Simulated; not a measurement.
The system is MgO2.

```
Mg O
1.0
     1.60476    0.92651    3.49398
    -1.60476    0.92651    3.49398
     0.00000   -1.85302    3.49398
Mg O
1 2
Direct
  0.00000 0.00000 0.00000
  0.57121 0.57121 0.57121
  0.42879 0.42879 0.42879
```

The cell comes from a database or a generator and needn't be the stable form of this composition.

```yaml
Program: an electronic-structure code
Task: single point
Functional: PBEsol
Potentials_or_basis: built-in PAW
Cutoff: "420 eV (not typed: the program's choice for these potentials)"
k_mesh: 10 × 10 × 10
Occupations: fermi-dirac, width 0.05 eV
Spin: no spin polarisation
```

On this cell: pressure -4.8 GPa; largest force 0.304 eV/Å; band gap on the k mesh 2.23 eV, direct.

The same run follows on a disturbed copy (atoms moved at random, drawn with an rms of 0.05 Å):

```
Mg O
1.0
     1.60476    0.92651    3.49398
    -1.60476    0.92651    3.49398
     0.00000   -1.85302    3.49398
Mg O
1 2
Direct
  0.01111 0.99669 0.99658
  0.58252 0.57440 0.55842
  0.43034 0.42537 0.43641
```

Q: What does the disturbed cell give?

A: The energy moves by +0.8 meV/atom; pressure -4.5 GPa; largest force 0.167 eV/Å; band gap on the k mesh 2.27 eV, direct.

Forces on the atoms (eV/Å):
```
Mg  -0.082 -0.024 -0.017
O    0.029 -0.135  0.019
O    0.053  0.158 -0.002
```

Stress tensor (GPa, compression positive):
```
-5.06 -0.09  0.04
-0.09 -3.17  0.62
 0.04  0.62 -5.24
```

Caveats: the PAW data sets come from PBE, with cores solved anew for the run's functional, which leaves a small shift of forces and pressure.

A k mesh can miss the band edges.

Time and hardware: of two timed runs behind this (PBEsol single point; inputs of 3 atoms), the shorter took 2.7 s of wall time and the longer 12 s, on one thread of Intel Xeon at 2.3 GHz. Launch command: `dft run input.yaml --threads 1 --pin off --max-ram 3584MiB --backend cpu --events-out ev --progress --plain --runs-dir out`. The hosts were shared, and the program was a development build.
